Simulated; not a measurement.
# Li3TaH8: one candidate of a structure search

The task: take a trial cell of Li3TaH8 to zero force and stress.

Program: an electronic-structure code. Level of theory: DFT PBE, scalar-relativistic, plane waves, PAW. These are calculated values, not measurements.

**1. Starting point**

It takes space group P6/mmm (No. 191, hexagonal). The conventional cell has a = 5.939 Å, b = 5.939 Å, c = 3.207 Å, α = 90.00°, β = 90.00°, γ = 120.00°. Li (site symmetry mmm) is surrounded by 12 H at 2.35 Å. Ta (site symmetry 6/mmm) has 12 H at 2.35 Å as nearest neighbours. Around H (site symmetry mm2) lie 3 H at 1.71 Å and 4 Li at 2.35 Å and 2 Ta at 2.35 Å. Around H (site symmetry -6m2) lie 3 H at 1.71 Å and 6 Li at 2.35 Å.

Coordinates:

```cif
data_structure
_symmetry_space_group_name_H-M 'P6/mmm'
_symmetry_Int_Tables_number 191
_cell_length_a 5.9392
_cell_length_b 5.9392
_cell_length_c 3.2072
_cell_angle_alpha 90.000
_cell_angle_beta 90.000
_cell_angle_gamma 120.000
_cell_volume 97.98
loop_
_atom_site_label
_atom_site_type_symbol
_atom_site_symmetry_multiplicity
_atom_site_Wyckoff_symbol
_atom_site_fract_x
_atom_site_fract_y
_atom_site_fract_z
_atom_site_occupancy
Li1 Li 3 f 0.50000 0.50000 0.00000 1
Ta1 Ta 1 a 0.00000 0.00000 0.00000 1
H1 H 6 m 0.66667 0.83333 0.50000 1
H2 H 2 d 0.66667 0.33333 0.50000 1
```

The cell is invented: ordered mixture on the cation sites of aluminium diboride (P6/mmm, No. 191). Lengths come from tabulated atomic sizes and are only a guess.

**2. Probe: one point on a coarse mesh**

Input file input.yaml:

```yaml
crystal:
  lattice:
    - [5.93924051, 0.0, 0.0]
    - [-2.96962025, 5.14353316, 0.0]
    - [0.0, 0.0, 3.20718987]
  atoms:
    - { symbol: Li, position: [0.5, 0.5, 0.0] }
    - { symbol: Li, position: [0.5, 0.0, 0.0] }
    - { symbol: Li, position: [0.0, 0.5, 0.0] }
    - { symbol: Ta, position: [0.0, 0.0, 0.0] }
    - { symbol: H, position: [0.66666667, 0.83333333, 0.5] }
    - { symbol: H, position: [0.66666667, 0.33333333, 0.5] }
    - { symbol: H, position: [0.16666667, 0.83333333, 0.5] }
    - { symbol: H, position: [0.16666667, 0.33333333, 0.5] }
    - { symbol: H, position: [0.83333333, 0.66666667, 0.5] }
    - { symbol: H, position: [0.83333333, 0.16666667, 0.5] }
    - { symbol: H, position: [0.33333333, 0.66666667, 0.5] }
    - { symbol: H, position: [0.33333333, 0.16666667, 0.5] }
basis:
  ecutwfc: 420
kpoints:
  mp_grid: { grid: [3, 3, 6] }
hamiltonian:
  xc: pbe
scf:
  occupations: { method: gaussian, width: 0.1 }
  lower_state_search: "off"
output:
  forces: true
  stress: true
  eigenvalues: true
```

Command:

```
dft run input.yaml --threads 1 --pin off --max-ram 2048MiB --backend cpu --events-out ev --progress --plain --runs-dir out
```

The program printed, cut to the lines that bear on the results:

```text
Warning: RAYON_NUM_THREADS=1 ignored (pool sized by the plan → 1); use --threads N
[...]
Pseudopotentials: kind: paw
Pseudopotential: Li, paw, valence charge 3, recommended cutoff 420 eV (normal), Li.paw
Pseudopotential: Ta, paw, valence charge 13, recommended cutoff 420 eV (normal), Ta.paw
Pseudopotential: H, paw, valence charge 1, recommended cutoff 420 eV (normal), H.paw
Functional definition: PBE
[...]
Crystal: 12 atoms, lattice volume = 97.975 Å³
Basis set: ecut = 420 eV, 1931 PW (Γ), exchange–correlation on 80×80×48 points (8 copies of the dense FFT grid, shifted against one another)
Bands: 27, of which v1, the nominal top of the filled ones, is band 15 counted from 1 (14 counted from 0)
Symmetry: 24 space group operations
[...]
Fermi energy:    4.964829 eV
[...]
--- Forces (eV/Å), atoms counted from 1 ---
  atom   1  Li     0.00000000     0.00000000     0.00000000
  atom   2  Li     0.00000000     0.00000000     0.00000000
  atom   3  Li     0.00000000     0.00000000     0.00000000
  atom   4  Ta     0.00000000     0.00000000     0.00000000
  atom   5  H      0.73949510     0.42694770    -0.00000000
  atom   6  H      0.00000000     0.00000000     0.00000000
  atom   7  H     -0.73949510     0.42694770     0.00000000
  atom   8  H     -0.00000000    -0.85389539    -0.00000000
[...]
--- Stress (GPa, compression-positive) ---
       -2.891332      -0.000000       0.000000
       -0.000000      -2.891332      -0.000000
        0.000000      -0.000000     -32.131104
  P = ⅓ Tr σ = -12.6379 GPa (-126.379 kbar)
--- Band table (eV; the first three rows and the last of 12) ---
[... band rows left out ...]
[...]
```

Wall time 0.95 s (1 thread of AMD EPYC 9R45 (Zen 5), shared host); peak memory 0.39 GiB.

Read-out: pressure -12.6 GPa, largest force 0.85 eV/Å, gap on this mesh 0.23 eV. A cheap, loose relaxation comes first.

**3. Coarse relaxation**

input.yaml: that of step 2 with these lines changed.

```diff
@@ -31 +31,6 @@
   eigenvalues: true
+relax:
+  adjacent_minimum: "off"
+  f_tol: 0.04
+  max_steps: 70
+  cell: { stress_tol: 0.4 }
```

Command:

```
dft run input.yaml --threads 1 --pin off --max-ram 2048MiB --backend cpu --events-out ev --progress --plain --runs-dir out
```

The program printed:

```text
Warning: RAYON_NUM_THREADS=1 ignored (pool sized by the plan → 1); use --threads N
Engine: dft, x86_64-unknown-linux-gnu
[... 5 set-up lines as earlier in the session ...]
  parameter kappa = 0.804
  parameter beta = 0.06672455060314922
  exchange = pbe_x(kappa = kappa, mu = beta*pi^2/3)
  correlation = pbe_c(beta = beta)
Crystal: 12 atoms, lattice volume = 97.975 Å³
Basis set: ecut = 420 eV, 1931 PW (Γ), exchange–correlation on 80×80×48 points (8 copies of the dense FFT grid, shifted against one another)
Bands: 27, of which v1, the nominal top of the filled ones, is band 15 counted from 1 (14 counted from 0)
[... 1 set-up line as earlier in the session ...]
Space group: P6/mmm (ITA 191), of the structure as read, at distance tolerance 4.6e-5 Å
k-points: 12 of 54
Non-local potential: Li, projectors of the file, l = 0: 3, l = 1: 2, l = 2: 1
Non-local potential: Ta, projectors of the file, l = 0: 3, l = 1: 2, l = 2: 2, l = 3: 1
Non-local potential: H, projectors of the file, l = 0: 2, l = 1: 1
PAW form: soft (Blöchl's): semilocal exchange-correlation on the pseudo side does not see the compensation charge
PAW one-centre angular grid: Li, 110 points (default); XC on 64 Gauss nodes
PAW one-centre angular grid: Ta, 590 points (default); XC on 64 Gauss nodes
PAW one-centre angular grid: H, 110 points (default); XC on 64 Gauss nodes
Initial density: superposition of atomic densities (neutral atoms: chi_scale 0, normalization atom), corrected by the library's trained network
Initial wavefunctions: pseudopotential atomic-orbital guess
Functional: x = pbe(κ = 0.804, μ = 0.2195149727645171), c = pbe(β = 0.06672455060314922)
SCF iter   1: F=—  HF=-10668.748339 eV  |F-HF|=—  |Δ(HF+E_count)|=         —  Δρ=9.32e-3  dr2=4.88e-2  ethr=1.77e-3  ⟨swp⟩=5.8  Hψ=1574  notcnv=0  defer=7
preconditioner: auto → none  [insulator: Δε(μ)=0.215 eV  Ē_g=8.323 eV  σ=0.100 eV  W_gap=0.84  n_scr=14 (ndim 8)  ℏωp=15.0 eV  f_vac=0.000  D(μ)=0.38/eV (n_scr^D=0)  ε∞_Penn≈4.3]
SCF iter   2: F=—  HF=-10668.744827 eV  |F-HF|=—  |Δ(HF+E_count)|=   3.51e-3  Δρ=4.41e-3  dr2=9.54e-3  ethr=1.63e-4  ⟨swp⟩=1.0  Hψ=420  notcnv=0  defer=8
SCF iter   3: F=—  HF=-10668.745058 eV  |F-HF|=—  |Δ(HF+E_count)|=   2.31e-4  Δρ=4.07e-4  dr2=1.06e-4  ethr=3.18e-5  ⟨swp⟩=1.8  Hψ=300  notcnv=0  defer=8
SCF iter   4: F=—  HF=-10668.745063 eV  |F-HF|=—  |Δ(HF+E_count)|=   5.09e-6  Δρ=6.03e-5  dr2=1.42e-6  ethr=3.54e-7  ⟨swp⟩=2.0  Hψ=340  notcnv=0  defer=8
SCF iter   5: F=—  HF=-10668.745083 eV  |F-HF|=—  |Δ(HF+E_count)|=   1.95e-5  Δρ=1.33e-5  dr2=6.90e-8  ethr=4.75e-9  ⟨swp⟩=2.0  Hψ=368  notcnv=0  defer=8
SCF iter   6: F=-10668.745083 eV  HF=-10668.745083 eV  |F-HF|=3.22e-10  |Δ(HF+E_count)|=   1.17e-7  Δρ=1.34e-6  dr2=7.89e-10  ethr=2.30e-10  ⟨swp⟩=6.4  Hψ=1431  notcnv=0
SCF 1 converged in 6 iterations: F = -10668.745083 eV  dr2 = 7.89e-10
relax step   1: F+E_penalty+E_count = -10668.74508311 eV  Δ(F+E_penalty+E_count) = +0.000e0 eV  max|allowed force component| = 8.539e-1 eV/Å  Δτ_max = 0.0000 Å  P = -12.638 GPa  Ω = 97.975 Å³  (6 SCF iters, dr2 threshold 1.00e-7 eV, accepted)
Crystal: 12 atoms, lattice volume = 92.486 Å³
Basis set: ecut = 420 eV, 1775 PW (Γ), exchange–correlation on 80×80×48 points (8 copies of the dense FFT grid, shifted against one another)
Initial density: handed on by an earlier stage of this run
Initial wavefunctions: those handed on with the density
iter 1 solved again at ethr=1.28e-4 eV; its pass at ethr=3.10e-3 eV (dr2=3.84e-2 eV) is discarded
SCF iter   1: F=—  HF=-10669.904730 eV  |F-HF|=—  |Δ(HF+E_count)|=         —  Δρ=5.96e-3  dr2=3.95e-2  ethr=1.28e-4  ⟨swp⟩=1.5  Hψ=1709  notcnv=0
preconditioner: auto → none  [insulator: Δε(μ)=0.341 eV  Ē_g=8.895 eV  σ=0.100 eV  W_gap=0.98  n_scr=14 (ndim 8)  ℏωp=15.4 eV  f_vac=0.000  D(μ)=0.17/eV (n_scr^D=0)  ε∞_Penn≈4.0]
SCF iter   2: F=—  HF=-10669.892344 eV  |F-HF|=—  |Δ(HF+E_count)|=   1.24e-2  Δρ=2.23e-3  dr2=4.24e-3  ethr=1.28e-4  ⟨swp⟩=1.6  Hψ=359  notcnv=0
SCF iter   3: F=—  HF=-10669.891590 eV  |F-HF|=—  |Δ(HF+E_count)|=   7.54e-4  Δρ=4.70e-4  dr2=1.33e-4  ethr=1.41e-5  ⟨swp⟩=2.1  Hψ=375  notcnv=0
SCF iter   4: F=—  HF=-10669.891632 eV  |F-HF|=—  |Δ(HF+E_count)|=   4.15e-5  Δρ=6.31e-5  dr2=2.52e-6  ethr=4.45e-7  ⟨swp⟩=1.9  Hψ=360  notcnv=0
iter 5 did not close the SCF: its close was put off for the readings that it lacked (scf_convergence_deferred on its scf_iter line)
SCF iter   5: F=-10669.891632 eV  HF=-10669.891632 eV  |F-HF|=3.35e-9  |Δ(HF+E_count)|=   8.38e-7  Δρ=8.85e-6  dr2=5.05e-8  ethr=8.40e-9  ⟨swp⟩=2.2  Hψ=401  notcnv=0
SCF iter   6: F=-10669.891632 eV  HF=-10669.891632 eV  |F-HF|=4.38e-10  |Δ(HF+E_count)|=   1.75e-8  Δρ=9.96e-7  dr2=5.14e-10  ethr=1.68e-10  ⟨swp⟩=2.1  Hψ=919  notcnv=0
SCF 2 converged in 6 iterations: F = -10669.891632 eV  dr2 = 5.14e-10
relax step   2: F+E_penalty+E_count = -10669.89163240 eV  Δ(F+E_penalty+E_count) = -1.147e0 eV  max|allowed force component| = 8.408e-1 eV/Å  Δτ_max = 0.0449 Å  P = -10.162 GPa  Ω = 92.486 Å³  energy of the carried Pulay correction = +4.867e-3 eV  (6 SCF iters, dr2 threshold 1.20e-6 eV, accepted)
Crystal: 12 atoms, lattice volume = 87.713 Å³
Basis set: ecut = 420 eV, 1689 PW (Γ), exchange–correlation on 80×80×48 points (8 copies of the dense FFT grid, shifted against one another)
iter 1 solved again at ethr=1.62e-4 eV; its pass at ethr=3.10e-3 eV (dr2=4.85e-2 eV) is discarded
SCF iter   1: F=—  HF=-10670.888373 eV  |F-HF|=—  |Δ(HF+E_count)|=         —  Δρ=6.55e-3  dr2=4.98e-2  ethr=1.62e-4  ⟨swp⟩=1.6  Hψ=1831  notcnv=0
preconditioner: auto → none  [insulator: Δε(μ)=0.291 eV  Ē_g=9.474 eV  σ=0.100 eV  W_gap=0.96  n_scr=14 (ndim 8)  ℏωp=15.9 eV  f_vac=0.000  D(μ)=0.38/eV (n_scr^D=0)  ε∞_Penn≈3.8]
SCF iter   2: F=—  HF=-10670.873144 eV  |F-HF|=—  |Δ(HF+E_count)|=   1.52e-2  Δρ=2.44e-3  dr2=4.85e-3  ethr=1.62e-4  ⟨swp⟩=1.9  Hψ=400  notcnv=0
SCF iter   3: F=—  HF=-10670.872167 eV  |F-HF|=—  |Δ(HF+E_count)|=   9.78e-4  Δρ=4.79e-4  dr2=1.15e-4  ethr=1.62e-5  ⟨swp⟩=2.4  Hψ=401  notcnv=0
SCF iter   4: F=—  HF=-10670.872223 eV  |F-HF|=—  |Δ(HF+E_count)|=   5.64e-5  Δρ=7.17e-5  dr2=2.06e-6  ethr=3.83e-7  ⟨swp⟩=2.1  Hψ=469  notcnv=0
iter 5 did not close the SCF: its close was put off for the readings that it lacked (scf_convergence_deferred on its scf_iter line)
SCF iter   5: F=-10670.872224 eV  HF=-10670.872224 eV  |F-HF|=1.83e-8  |Δ(HF+E_count)|=   8.85e-7  Δρ=1.38e-5  dr2=9.09e-8  ethr=6.87e-9  ⟨swp⟩=2.2  Hψ=480  notcnv=0
SCF iter   6: F=-10670.872224 eV  HF=-10670.872224 eV  |F-HF|=1.86e-10  |Δ(HF+E_count)|=   4.20e-8  Δρ=1.24e-6  dr2=8.06e-10  ethr=3.03e-10  ⟨swp⟩=2.6  Hψ=987  notcnv=0
SCF 3 converged in 6 iterations: F = -10670.872224 eV  dr2 = 8.06e-10
relax step   3: F+E_penalty+E_count = -10670.87222388 eV  Δ(F+E_penalty+E_count) = -9.806e-1 eV  max|allowed force component| = 7.019e-1 eV/Å  Δτ_max = 0.0597 Å  P = -6.062 GPa  Ω = 87.713 Å³  energy of the carried Pulay correction = +9.334e-3 eV  (6 SCF iters, dr2 threshold 1.20e-6 eV, accepted)
[... 12 lines left out ...]
relax step   4: F+E_penalty+E_count = -10671.49668162 eV  Δ(F+E_penalty+E_count) = -6.245e-1 eV  max|allowed force component| = 2.893e-1 eV/Å  Δτ_max = 0.0923 Å  P = +0.990 GPa  Ω = 83.975 Å³  energy of the carried Pulay correction = +1.300e-2 eV  (6 SCF iters, dr2 threshold 1.20e-6 eV, accepted)
[... 12 lines left out ...]
relax step   5: F+E_penalty+E_count = -10671.59262588 eV  Δ(F+E_penalty+E_count) = -9.594e-2 eV  max|allowed force component| = 1.808e-2 eV/Å  Δτ_max = 0.0754 Å  P = +1.923 GPa  Ω = 86.273 Å³  energy of the carried Pulay correction = +1.073e-2 eV  (6 SCF iters, dr2 threshold 1.20e-6 eV, accepted)
[... 12 lines left out ...]
relax step   6: F+E_penalty+E_count = -10671.59910165 eV  Δ(F+E_penalty+E_count) = -6.476e-3 eV  max|allowed force component| = 7.599e-2 eV/Å  Δτ_max = 0.0215 Å  P = -0.711 GPa  Ω = 91.580 Å³  energy of the carried Pulay correction = +5.698e-3 eV  (6 SCF iters, dr2 threshold 1.20e-6 eV, accepted)
[... 13 lines left out ...]
relax step   7: F+E_penalty+E_count = -10671.61930330 eV  Δ(F+E_penalty+E_count) = -2.020e-2 eV  max|allowed force component| = 1.697e-3 eV/Å  Δτ_max = 0.0024 Å  P = -0.049 GPa  Ω = 90.018 Å³  energy of the carried Pulay correction = +7.148e-3 eV  (6 SCF iters, dr2 threshold 1.20e-6 eV, accepted)
[... 13 lines left out ...]
relax step   8: F+E_penalty+E_count = -10671.61952133 eV  Δ(F+E_penalty+E_count) = -2.180e-4 eV  max|allowed force component| = 8.634e-4 eV/Å  Δτ_max = 0.0000 Å  P = +0.010 GPa  Ω = 90.040 Å³  energy of the carried Pulay correction = +7.128e-3 eV  (6 SCF iters, dr2 threshold 4.30e-7 eV, accepted)
Basis set: ecut = 420 eV, 1791 PW (Γ), exchange–correlation on 90×90×40 points (8 copies of the dense FFT grid, shifted against one another)
Initial wavefunctions: pseudopotential atomic-orbital guess (no wavefunctions were taken with the density)
iter 1 solved again at ethr=1.03e-7 eV; its pass at ethr=3.10e-3 eV (dr2=3.10e-5 eV) is discarded
SCF iter   1: F=—  HF=-10671.618272 eV  |F-HF|=—  |Δ(HF+E_count)|=         —  Δρ=3.93e-4  dr2=8.02e-6  ethr=1.03e-7  ⟨swp⟩=2.3  Hψ=2281  notcnv=0
SCF iter   2: F=—  HF=-10671.618851 eV  |F-HF|=—  |Δ(HF+E_count)|=   5.78e-4  Δρ=1.99e-4  dr2=2.06e-6  ethr=2.67e-8  ⟨swp⟩=2.0  Hψ=416  notcnv=0
SCF iter   3: F=—  HF=-10671.619040 eV  |F-HF|=—  |Δ(HF+E_count)|=   1.89e-4  Δρ=2.50e-6  dr2=3.50e-9  ethr=2.56e-11  ⟨swp⟩=4.2  Hψ=1377  notcnv=0
iter 4 did not close the SCF: its close was put off for the readings that it lacked (scf_convergence_deferred on its scf_iter line)
SCF iter   4: F=-10671.619040 eV  HF=-10671.619040 eV  |F-HF|=2.14e-9  |Δ(HF+E_count)|=   3.87e-9  Δρ=8.44e-7  dr2=1.71e-10  ethr=1.17e-11  ⟨swp⟩=2.0  Hψ=401  notcnv=0
iter 5 did not close the SCF: its close was put off for the readings that it lacked (scf_convergence_deferred on its scf_iter line)
SCF iter   5: F=-10671.619040 eV  HF=-10671.619040 eV  |F-HF|=1.82e-12  |Δ(HF+E_count)|=   2.19e-9  Δρ=6.63e-8  dr2=3.35e-12  ethr=1.00e-12  ⟨swp⟩=2.0  Hψ=416  notcnv=0
SCF iter   6: F=-10671.619040 eV  HF=-10671.619040 eV  |F-HF|=9.09e-12  |Δ(HF+E_count)|=  1.09e-11  Δρ=1.55e-8  dr2=2.76e-13  ethr=1.00e-12  ⟨swp⟩=1.0  Hψ=696  notcnv=0
SCF 9 converged in 6 iterations: F = -10671.619040 eV  dr2 = 2.76e-13
relax step   9: F+E_penalty+E_count = -10671.61903990 eV  Δ(F+E_penalty+E_count) = +4.814e-4 eV  max|allowed force component| = 9.917e-4 eV/Å  Δτ_max = 0.0000 Å  P = +0.042 GPa  Ω = 90.040 Å³  stress off target by 9.21e-2 GPa  SCF on the basis re-selected at this cell (its energy is not comparable with the rows above)  (6 SCF iters)
basis re-selected at this cell: Δ(F+E_penalty+E_count) = +4.814e-4 eV, ΔP = +0.031 GPa vs the last step (what re-selecting the basis moved, of the pressure what is left beyond the Pulay correction that the steps carried, after the strain that the cell walked since its last selection, with what the two solves' SCF thresholds leave and, on support functions, any second-order correction that the steps lacked; it is no measure of the basis error at this ecutwfc). The dense FFT grid was sized anew with the basis: this SCF ran on 45×45×20 points, the steps before it on 40×40×24, so part of this shift can come from that change (see relax.cell in the input reference). This SCF's stress stands 9.21e-2 GPa from its target on what of the cell is left free (relax.cell.stress_tol is 4.00e-1 GPa) and its largest allowed force component is 9.92e-4 eV/Å (relax.f_tol is 4.00e-2 eV/Å): within both
SCF converged after 6 iterations
Free energy (F): -10671.619040 eV
Harris-Foulkes:  -10671.619040 eV  (|F-HF|=9.09e-12)
Internal energy: -10671.612011 eV  (E = F + TS)
E sigma→0 (E₀):  -10671.615526 eV
Entropy (-TS):   -0.007029 eV (-0.586 meV/atom)
Fermi energy:    6.055521 eV
--- Per-component energies (eV) ---
  E_band       = -526.663828
  E_kinetic    = 539.354026
  E_local      = -1789.099768  (includes V_loc(G=0)·N_el)
  E_nonlocal   = -73.293764
  E_hartree    = 646.367279
  E_xc         = -323.082861
  E_vxc        = -339.522586  (∫ρ·V_xc dr)
  E_paw        = -8464.054171  (= ΣΔE_a)
  E_vpaw       = -156.827837  (= ΣTr[D̂ρ^β])
  E_aug_tail   = -0.008470  (compensation charges beyond the density's cutoff)
  E_ewald      = -1207.794281
  E_smearing   = -0.007029  (= −TS)
  E_closure    = 0.000000  (closes the sum)
  Σ components = -10671.619040   (vs F -10671.619040, Δ=0.00e0)
--- Forces (eV/Å), atoms counted from 1 ---
  atom   1  Li    -0.00000000     0.00000000     0.00000000
  atom   2  Li     0.00000000     0.00000000     0.00000000
  atom   3  Li    -0.00000000    -0.00000000    -0.00000000
  atom   4  Ta    -0.00000000    -0.00000000     0.00000000
  atom   5  H     -0.00085881    -0.00049584     0.00000000
  atom   6  H      0.00000000    -0.00000000     0.00000000
  atom   7  H      0.00085881    -0.00049584     0.00000000
  atom   8  H      0.00000000     0.00099167     0.00000000
  atom   9  H     -0.00000000    -0.00099167    -0.00000000
  atom  10  H     -0.00085881     0.00049584    -0.00000000
  atom  11  H     -0.00000000     0.00000000     0.00000000
  atom  12  H      0.00085881     0.00049584    -0.00000000
  max |Σ_I F_I| component: 1.08e-18 eV/Å
--- Stress (GPa, compression-positive) ---
        0.092130       0.000000       0.000000
        0.000000       0.092130       0.000000
        0.000000       0.000000      -0.059170
  P = ⅓ Tr σ = 0.0417 GPa (0.417 kbar)
--- Band table (eV; the first three rows and the last of 12) ---
  k-point 0: bands = ["-62.0633", "-40.9249", "-40.9158", "-40.9158", "-28.7393", "-28.7393", "-28.1050", "-5.5286", "-1.1913", "-1.1913", "0.9161", "0.9433", "1.1102", "1.1102", "4.4557", "8.6216", "8.6216", "9.7048", "9.7048", "10.2288", "11.5740", "11.5740", "11.9054", "14.0183", "14.0183", "14.8346", "15.8484"]
  k-point 1: bands = ["-62.0411", "-40.9199", "-40.9110", "-40.9110", "-28.6943", "-28.6943", "-28.4469", "-4.8181", "-1.4215", "-1.4215", "1.4113", "1.5696", "1.5816", "1.5816", "5.1144", "7.5780", "7.5780", "9.4888", "9.4888", "10.5213", "11.7057", "12.4435", "13.1955", "13.1955", "13.4732", "13.4732", "14.7520"]
  k-point 2: bands = ["-61.9964", "-40.9099", "-40.9016", "-40.9016", "-29.0844", "-28.6026", "-28.6026", "-3.2474", "-1.9921", "-1.9921", "2.6896", "2.9367", "2.9367", "2.9484", "5.3340", "7.4939", "7.4939", "8.0662", "8.0662", "10.2836", "10.6174", "11.2855", "11.9737", "11.9737", "13.0339", "13.0339", "13.4673"]
  k-point 11: bands = ["-61.9739", "-40.9009", "-40.9009", "-40.8968", "-29.3834", "-28.5558", "-28.5558", "-2.5270", "-2.5270", "-1.7279", "2.8743", "2.8743", "4.3108", "5.9508", "5.9508", "6.2498", "6.2498", "7.7428", "7.7428", "9.2517", "9.6915", "10.3777", "10.3777", "11.3807", "11.3807", "13.7032", "14.8255"]
--- Relaxed structure (8 steps of the walk, 8 accepted, 1 SCFs on fresh bases) ---
  F+E_penalty+E_count = -10671.61903990 eV   max|allowed force component| = 9.917e-4 eV/Å   (the final SCF, on the basis selected at the relaxed cell)
  cell:  # Å, volume = 90.0396 Å³
    - [6.153187305162631, -2.9907396041121347e-9, 1.1843964472824029e-17]
    - [-3.0765936499912594, 5.32881652201012, -5.921982231426546e-18]
    - [6.395740805082119e-18, -1.055139812868086e-33, 2.746012329655244]
  atoms:
    - { symbol: Li, position: [0.5, 0.49999999999999994, 0.0] }
    - { symbol: Li, position: [0.5, 5.903200807866707e-19, 0.0] }
    - { symbol: Li, position: [2.7755575615628914e-17, 0.5, 0.0] }
    - { symbol: Ta, position: [1.1226677690248088e-18, 5.903200541882234e-19, -1.0008397914543778e-35] }
    - { symbol: H, position: [0.7242491317590354, 0.8621245658795179, 0.4999999999999999] }
    - { symbol: H, position: [0.6666666666666667, 0.3333333333333332, 0.4999999999999999] }
    - { symbol: H, position: [0.13787543412048242, 0.8621245658795176, 0.4999999999999999] }
    - { symbol: H, position: [0.13787543412048242, 0.2757508682409648, 0.4999999999999999] }
    - { symbol: H, position: [0.8621245658795178, 0.7242491317590352, 0.4999999999999999] }
    - { symbol: H, position: [0.8621245658795177, 0.13787543412048234, 0.4999999999999999] }
    - { symbol: H, position: [0.33333333333333337, 0.6666666666666666, 0.4999999999999999] }
    - { symbol: H, position: [0.27575086824096473, 0.13787543412048234, 0.4999999999999999] }
```

It took 9.5 s on 1 thread of AMD EPYC 9R45 (Zen 5), shared host; peak memory 0.42 GiB.

The steps of the relaxation:

| step | energy from step 1 (eV/cell) | largest force component (eV/Å) | pressure (GPa) | volume (Å³) |
| --- | --- | --- | --- | --- |
| 1 | 0.0000 | 0.8539 | -12.64 | 97.98 |
| 2 | -1.1465 | 0.8408 | -10.16 | 92.49 |
| 3 | -2.1271 | 0.7019 | -6.06 | 87.71 |
| 4 | -2.7516 | 0.2893 | 0.99 | 83.98 |
| 5 | -2.8475 | 0.0181 | 1.92 | 86.27 |
| 6 | -2.8540 | 0.0760 | -0.71 | 91.58 |
| 7 | -2.8742 | 0.0017 | -0.05 | 90.02 |
| 8 | -2.8744 | 0.0009 | 0.01 | 90.04 |
| 9 | -2.8740 | 0.0010 | 0.04 | 90.04 |

Step 1 is the start. Step 9 repeats the geometry before it on a plane-wave basis chosen anew for that cell, so its energy need not be comparable with the rows above.

|  | before | after | change |
| --- | --- | --- | --- |
| a (Å) | 5.939 | 6.153 | +3.6 % |
| b (Å) | 5.939 | 6.153 | +3.6 % |
| c (Å) | 3.207 | 2.746 | -14.4 % |
| volume (Å³/atom) | 8.16 | 7.50 | -8.1 % |
| shortest distance (Å) | 1.715 | 1.469 | -14.3 % |
| space group (0.01 Å) | P6/mmm | P6/mmm | same |

Forces and stress were held to the start's 24 operations: a distortion of lower symmetry was not tested.

(Part 1 of 3 ends here.)
